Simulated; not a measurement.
Working through vertical energies of changing the electron count of CH4NOSSb, SMILES O=C(S)[NH][SbH2]

Computed with the program's Python interface.

The cells in order, each with its output:

**Cell 1**
```python
from dataclasses import dataclass

import dft as az
```

**Cell 2**
```python
@dataclass
class Settings:
    basis: str = "def2-SVPD"
    xc: str = "CAM-B3LYP"
```

**Cell 3**
```python
settings = Settings()


def energy(molecule, charge=0, unpaired=0):
    calc = molecule.calculation().basis(gaussian=settings.basis).functional(settings.xc)
    if charge:
        calc = calc.charge(charge)
    if unpaired:
        calc = calc.spin("collinear", total=unpaired)
    report = calc.run(threads=1, pin="off").report
    if report["published_state_doubts"]:
        print("  doubts:", report["published_state_doubts"])
    return report["free_energy_ev"]
```

**Cell 4**
```python
GEOMETRY = """
O     1.10380   -1.39830    0.94340
C     1.04280   -0.47000    0.03670
S     2.55600    0.26390   -0.51020
N    -0.11000   -0.03330   -0.55210
Sb   -2.02070   -0.86870    0.02420
H     2.50200    1.29690    0.46950
H    -0.15580    0.69490   -1.28410
H    -2.87030    0.45100   -0.76230
H    -1.95930    0.01730    1.61780
"""
```

**Cell 5**
```python
molecule = az.Crystal.molecule()
for line in GEOMETRY.strip().splitlines():
    symbol, *xyz = line.split()
    molecule = molecule.atom(symbol, [float(v) for v in xyz])
```

**Cell 6**
```python
# delta-SCF style differences, no relaxation
parent = energy(molecule, 0, 0)
cation = energy(molecule, 1, 1)
print(f"E(N)   = {parent:.5f} eV")
print(f"E(N-1) = {cation:.5f} eV  (1 unpaired)")
print(f"vertical ionisation energy {cation - parent:.3f} eV")
anion = energy(molecule, -1, 1)
print(f"E(N+1) = {anion:.5f} eV  (1 unpaired)")
print(f"vertical electron affinity {parent - anion:.3f} eV" + ("" if anion < parent else " (unbound in this basis)"))
print(f"fundamental gap IP - EA = {cation + anion - 2 * parent:.3f} eV")
```
Output:
```text
E(N)   = -22003.00706 eV
E(N-1) = -21993.78592 eV  (1 unpaired)
vertical ionisation energy 9.221 eV
E(N+1) = -22003.04272 eV  (1 unpaired)
vertical electron affinity 0.036 eV
fundamental gap IP - EA = 9.185 eV
```

At this unrelaxed geometry removing an electron costs 9.22 eV and adding one releases 0.04 eV.

Notes:
- Total energies depend on the basis set; only differences at equal settings carry meaning.
- The geometry is a force-field or estimated start, not a minimum of this method, and the basis set is short of its limit. All parts are taken at fixed geometry, without zero-point energy. At an unrelaxed start these energies can be a whole eV from those at the minimum, and a small affinity can change sign.
- def2 sets replace the cores of elements past krypton by effective core potentials.
- Finished in 110 s on 1 thread of Arm Neoverse V1, on a shared host, peak memory 1 GiB.
